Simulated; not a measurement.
**K3Ir: one candidate structure**

Aim: relax K3Ir from this start, Cu3Au (L1_2) type (Pm-3m, No. 221), and see where it ends.

Computed with an electronic-structure code (DFT r2SCAN, scalar-relativistic, plane waves, PAW, unless a step's input says otherwise).

**1. Starting point**

Symmetry: Pm-3m, No. 221, cubic system. Conventional cell: a = 4.940 Å, b = 4.940 Å, c = 4.940 Å, α = 90.00°, β = 90.00°, γ = 90.00°. K (site symmetry 4/mmm) is surrounded by 8 K at 3.49 Å and 4 Ir at 3.49 Å. Ir (site symmetry m-3m) is surrounded by 12 K at 3.49 Å.

Structure file:

```cif
data_structure
_symmetry_space_group_name_H-M 'Pm-3m'
_symmetry_Int_Tables_number 221
_cell_length_a 4.9400
_cell_length_b 4.9400
_cell_length_c 4.9400
_cell_angle_alpha 90.000
_cell_angle_beta 90.000
_cell_angle_gamma 90.000
_cell_volume 120.55
loop_
_atom_site_label
_atom_site_type_symbol
_atom_site_symmetry_multiplicity
_atom_site_Wyckoff_symbol
_atom_site_fract_x
_atom_site_fract_y
_atom_site_fract_z
_atom_site_occupancy
K1 K 3 c 0.00000 0.50000 0.50000 1
Ir1 Ir 1 a 0.00000 0.00000 0.00000 1
```

**2. Probe: one point at the start**

input.yaml reads:

```yaml
crystal:
  lattice:
    - [4.93998511, 0.0, 0.0]
    - [0.0, 4.93998511, 0.0]
    - [0.0, 0.0, 4.93998511]
  atoms:
    - { symbol: K, position: [0.0, 0.5, 0.5] }
    - { symbol: K, position: [0.5, 0.0, 0.5] }
    - { symbol: K, position: [0.5, 0.5, 0.0] }
    - { symbol: Ir, position: [0.0, 0.0, 0.0] }
basis:
  ecutwfc: 500
kpoints:
  mp_grid: { grid: [4, 4, 4] }
hamiltonian:
  xc: r2scan
scf:
  occupations: { method: gaussian, width: 0.1 }
  lower_state_search: "off"
output:
  forces: true
  stress: true
  eigenvalues: true
```

Launch:

```
dft run input.yaml --threads 1 --pin off --max-ram 2560MiB --backend cpu --events-out ev --progress --plain --runs-dir out
```

Output, shortened:

```text
Warning: RAYON_NUM_THREADS=1 ignored (pool sized by the plan → 1); use --threads N
[...]
Pseudopotentials: kind: paw
Pseudopotential: K, paw, valence charge 9, recommended cutoff 500 eV (meta_gga), K.paw
Pseudopotential: Ir, paw, valence charge 17, recommended cutoff 500 eV (meta_gga), Ir.paw
Functional definition: r2SCAN
[...]
Crystal: 4 atoms, lattice volume = 120.553 Å³
Basis set: ecut = 500 eV, 3071 PW (Γ), exchange–correlation on 160×160×160 points (64 copies of the dense FFT grid, shifted against one another)
Bands: 27, of which v1, the nominal top of the filled ones, is band 22 counted from 1 (21 counted from 0)
Symmetry: 48 space group operations
Space group: Pm-3m (ITA 221), of the structure as read, at distance tolerance 4.9e-5 Å
k-points: 10 of 64
[...]
SCF iter   1: F=-16570.635216 eV  HF=-16572.993279 eV  |F-HF|=2.36e0  |Δ(HF+E_count)|=         —  Δρ=2.96e-2  dr2=2.80e0  dr2_τ=2.16e-1  ethr=1.77e-3  ⟨swp⟩=5.5  Hψ=1177  notcnv=0
[...]
SCF iter  10: F=-16572.712692 eV  HF=-16572.712692 eV  |F-HF|=8.79e-9  |Δ(HF+E_count)|=   1.34e-7  Δρ=3.15e-6  dr2=1.63e-8  dr2_τ=1.50e-9  ethr=2.27e-10  ⟨swp⟩=4.6  Hψ=1174  notcnv=0
[...]
SCF converged after 10 iterations
Free energy (F): -16572.712692 eV
[...]
E sigma→0 (E₀):  -16572.699463 eV
Entropy (-TS):   -0.026457 eV (-6.614 meV/atom)
Fermi energy:    7.370686 eV
[...]
--- Forces (eV/Å), atoms counted from 1 ---
  atom   1  K      0.00000000     0.00000000    -0.00000000
  atom   2  K      0.00000000    -0.00000000    -0.00000000
  atom   3  K      0.00000000    -0.00000000    -0.00000000
  atom   4  Ir    -0.00000000    -0.00000000     0.00000000
[...]
--- Stress (GPa, compression-positive) ---
        0.748465      -0.000000       0.000000
       -0.000000       0.748465       0.000000
        0.000000       0.000000       0.748465
  P = ⅓ Tr σ = 0.7485 GPa (7.485 kbar)
--- Band table (eV; the first three rows and the last of 10) ---
  k-point 0: bands = ["-84.1363", "-40.4736", "-40.4736", "-40.4736", "-25.6756", "-25.5197", "-25.5197", "-8.7794", "-8.7794", "-8.7794", "-8.1436", "-8.1436", "-8.1436", "-8.0714", "-8.0714", "-8.0714", "3.7821", "6.4405", "6.4405", "6.8463", "6.8463", "6.8463", "7.2242", "11.3435", [...]
[...]
```

It took 7.4 s on 1 thread of Arm Neoverse V2, shared host; peak memory 0.61 GiB.

From the probe: pressure 0.7 GPa, largest force 0.00 eV/Å, gap on this mesh none (metal). By this gap the next run takes a mesh of 10×10×10.

**3. Relaxing cell and atoms**

input.yaml: that of step 2 with these lines changed.

```diff
@@ -13,3 +13,3 @@
 kpoints:
-  mp_grid: { grid: [4, 4, 4] }
+  mp_grid: { grid: [10, 10, 10] }
 hamiltonian:
@@ -18,3 +18,2 @@
   occupations: { method: gaussian, width: 0.1 }
-  lower_state_search: "off"
 output:
@@ -23 +22,6 @@
   eigenvalues: true
+relax:
+  adjacent_minimum: "off"
+  f_tol: 0.01
+  max_steps: 80
+  cell: { stress_tol: 0.05 }
```

Launch:

```
dft run input.yaml --threads 1 --pin off --max-ram 2560MiB --backend cpu --events-out ev --progress --plain --runs-dir out
```

Output, shortened:

```text
Warning: RAYON_NUM_THREADS=1 ignored (pool sized by the plan → 1); use --threads N
[...]
Pseudopotentials: kind: paw
Pseudopotential: K, paw, valence charge 9, recommended cutoff 500 eV (meta_gga), K.paw
Pseudopotential: Ir, paw, valence charge 17, recommended cutoff 500 eV (meta_gga), Ir.paw
Functional definition: r2SCAN
[...]
Crystal: 4 atoms, lattice volume = 120.553 Å³
Basis set: ecut = 500 eV, 3071 PW (Γ), exchange–correlation on 160×160×160 points (64 copies of the dense FFT grid, shifted against one another)
Bands: 27, of which v1, the nominal top of the filled ones, is band 22 counted from 1 (21 counted from 0)
Symmetry: 48 space group operations
Space group: Pm-3m (ITA 221), of the structure as read, at distance tolerance 4.9e-5 Å
k-points: 56 of 1000
[...]
       -0.000000       0.030445      -0.000000
        0.000000      -0.000000       0.030445
  P = ⅓ Tr σ = 0.0304 GPa (0.304 kbar)
--- Band table (eV; the first three rows and the last of 56) ---
[... band rows left out ...]
[...]
--- Relaxed structure (3 steps of the walk, 3 accepted, 1 SCFs on fresh bases) ---
  F+E_penalty+E_count = -16572.74077740 eV   max|allowed force component| = 2.498e-29 eV/Å   (the final SCF, on the basis selected at the relaxed cell)
  cell:  # Å, volume = 125.9561 Å³
    - [5.012715695742417, 7.5432256155166735e-34, 0.0]
    - [4.975319023000359e-34, 5.012715695742417, -9.629649721936178e-35]
    - [-2.5679065925163143e-34, -9.629649721936178e-35, 5.012715695742417]
  atoms:
    - { symbol: K, position: [4.467209271049751e-36, 0.49999999999999994, 0.49999999999999994] }
    - { symbol: K, position: [0.49999999999999994, 4.467209270837735e-36, 0.49999999999999994] }
    - { symbol: K, position: [0.49999999999999994, 0.49999999999999994, -1.62443973486271e-36] }
    - { symbol: Ir, position: [4.46720927123885e-36, -4.061099339882611e-37, -1.624439734862709e-36] }
```

It took 1.7 min on 1 thread of Arm Neoverse V2, shared host; peak memory 0.75 GiB.

Relaxation path:

| step | E - E(step 1) (eV/cell) | largest force component (eV/Å) | pressure (GPa) | volume (Å³) |
| --- | --- | --- | --- | --- |
| 1 | 0.0000 | 0.0000 | 0.71 | 120.55 |
| 2 | -0.0076 | 0.0000 | 0.40 | 122.86 |
| 3 | -0.0112 | 0.0000 | 0.03 | 125.96 |
| 4 | -0.0121 | 0.0000 | 0.03 | 125.96 |

Step 1 is the start. Step 4 repeats the geometry before it on a plane-wave basis chosen anew for that cell, so its energy need not be comparable with the rows above.

|  | before | after | change |
| --- | --- | --- | --- |
| a (Å) | 4.940 | 5.013 | +1.5 % |
| b (Å) | 4.940 | 5.013 | +1.5 % |
| c (Å) | 4.940 | 5.013 | +1.5 % |
| volume (Å³/atom) | 30.14 | 31.49 | +4.5 % |
| shortest distance (Å) | 3.493 | 3.545 | +1.5 % |
| space group (0.01 Å) | Pm-3m | Pm-3m | same |

Forces and stress were held to the start's 48 operations: a distortion of lower symmetry was not tested.

**4. Changing settings: mp_grid.grid [5, 5, 5], accuracy low**

input.yaml reads:

```yaml
crystal:
  lattice:
    - [5.0127156957, 0.0, 0.0]
    - [0.0, 5.0127156957, 0.0]
    - [0.0, 0.0, 5.0127156957]
  atoms:
    - { symbol: K, position: [0.0, 0.5, 0.5] }
    - { symbol: K, position: [0.5, 0.0, 0.5] }
    - { symbol: K, position: [0.5, 0.5, 0.0] }
    - { symbol: Ir, position: [0.0, 0.0, 0.0] }
basis:
  ecutwfc: 500
kpoints:
  mp_grid: { grid: [5, 5, 5] }
hamiltonian:
  xc: r2scan
scf:
  occupations: { method: gaussian, width: 0.1 }
output:
  forces: true
  eigenvalues: true
  stress: true
accuracy: low
```

Launch:

```
dft run input.yaml --threads 1 --pin off --max-ram 2560MiB --backend cpu --events-out ev --progress --plain --runs-dir out
```

Output, shortened:

```text
settings of this run that can trade accuracy for cost: accuracy: low. Do not mix this run's numbers with those of runs without the same settings; the input reference describes each key
Warning: RAYON_NUM_THREADS=1 ignored (pool sized by the plan → 1); use --threads N
[...]
Pseudopotentials: kind: paw
Pseudopotential: K, paw, valence charge 9, recommended cutoff 500 eV (meta_gga), K.paw
Pseudopotential: Ir, paw, valence charge 17, recommended cutoff 500 eV (meta_gga), Ir.paw
Functional definition: r2SCAN
[...]
Crystal: 4 atoms, lattice volume = 125.956 Å³
Basis set: ecut = 500 eV, 3191 PW (Γ), exchange–correlation on 120×120×120 points (27 copies of the dense FFT grid, shifted against one another)
Bands: 27, of which v1, the nominal top of the filled ones, is band 22 counted from 1 (21 counted from 0)
Symmetry: 48 space group operations
[...]
SCF converged after 12 iterations
Free energy (F): -16572.740675 eV
[...]
E sigma→0 (E₀):  -16572.730724 eV
Entropy (-TS):   -0.019902 eV (-4.975 meV/atom)
Fermi energy:    6.926707 eV
[...]
--- Forces (eV/Å), atoms counted from 1 ---
  atom   1  K      0.00000000     0.00000000     0.00000000
  atom   2  K      0.00000000    -0.00000000    -0.00000000
  atom   3  K      0.00000000    -0.00000000     0.00000000
  atom   4  Ir     0.00000000     0.00000000     0.00000000
[...]
--- Stress (GPa, compression-positive) ---
        0.005527      -0.000000       0.000000
        0.000000       0.005527       0.000000
        0.000000       0.000000       0.005527
  P = ⅓ Tr σ = 0.0055 GPa (0.055 kbar)
--- Band table (eV; the first three rows and the last of 10) ---
[... band rows left out ...]
[...]
settings of this run that can trade accuracy for cost: accuracy: low. Do not mix this run's numbers with those of runs without the same settings; the input reference describes each key
```

Wall time 6 s (1 thread of Arm Neoverse V2, shared host); peak memory 0.47 GiB.

```
    run     ending  energy change  pressure (GPa)  gap (eV)  force (eV/Å)  cycles     time
 step 3  converged              0             0.0      0.00          0.00       -  1.7 min
variant  converged   0.0 meV/atom             0.0      0.00          0.00      12      6 s
```

Changing the k-point mesh and accuracy level leaves the energy as it was (0.0 meV/atom).

**5. Reference for the rattle test**

input.yaml reads:

```yaml
crystal:
  lattice:
    - [-5.0127156957, 0.0, 0.0]
    - [0.0, 0.0, -5.0127156957]
    - [0.0, -10.0254313915, 0.0]
  atoms:
    - { symbol: K, position: [1.0, 0.5, 0.75] }
    - { symbol: K, position: [1.0, 0.5, 0.25] }
    - { symbol: K, position: [0.5, 0.5, 1.0] }
    - { symbol: K, position: [0.5, 0.5, 0.5] }
    - { symbol: K, position: [0.5, 0.0, 0.75] }
    - { symbol: K, position: [0.5, 1.0, 0.25] }
    - { symbol: Ir, position: [1.0, 0.0, 0.5] }
    - { symbol: Ir, position: [1.0, 1.0, 1.0] }
basis:
  ecutwfc: 500
kpoints:
  mp_grid: { grid: [6, 6, 4] }
hamiltonian:
  xc: r2scan
scf:
  occupations: { method: gaussian, width: 0.1 }
output:
  forces: true
  stress: true
  eigenvalues: true
```

Launch:

```
dft run input.yaml --threads 1 --pin off --max-ram 2560MiB --backend cpu --events-out ev --progress --plain --runs-dir out
```

Output, shortened:

```text
[...]
SCF converged after 12 iterations
Free energy (F): -33145.482054 eV
[...]
E sigma→0 (E₀):  -33145.458977 eV
Entropy (-TS):   -0.046155 eV (-5.769 meV/atom)
Fermi energy:    6.923247 eV
[...]
--- Forces (eV/Å), atoms counted from 1 ---
  atom   1  K      0.00000000     0.00000000     0.00000000
  atom   2  K      0.00000000     0.00000000     0.00000000
  atom   3  K     -0.00000000     0.00000000     0.00000000
  atom   4  K     -0.00000000     0.00000000     0.00000000
  atom   5  K      0.00000000     0.00000000     0.00000000
  atom   6  K      0.00000000     0.00000000     0.00000000
  atom   7  Ir    -0.00000000     0.00000000    -0.00000000
  atom   8  Ir    -0.00000000     0.00000000    -0.00000000
[...]
--- Stress (GPa, compression-positive) ---
        0.039891       0.000000      -0.000000
        0.000000       0.020158       0.000000
       -0.000000       0.000000       0.039891
  P = ⅓ Tr σ = 0.0333 GPa (0.333 kbar)
--- Band table (eV; the first three rows and the last of 30) ---
[...]
```

It took 54 s on 1 thread of Arm Neoverse V2, shared host; peak memory 1.1 GiB.

The cell is 2 times the relaxed one, so that distortions of longer period can show.

(Part 1 of 2 ends here.)
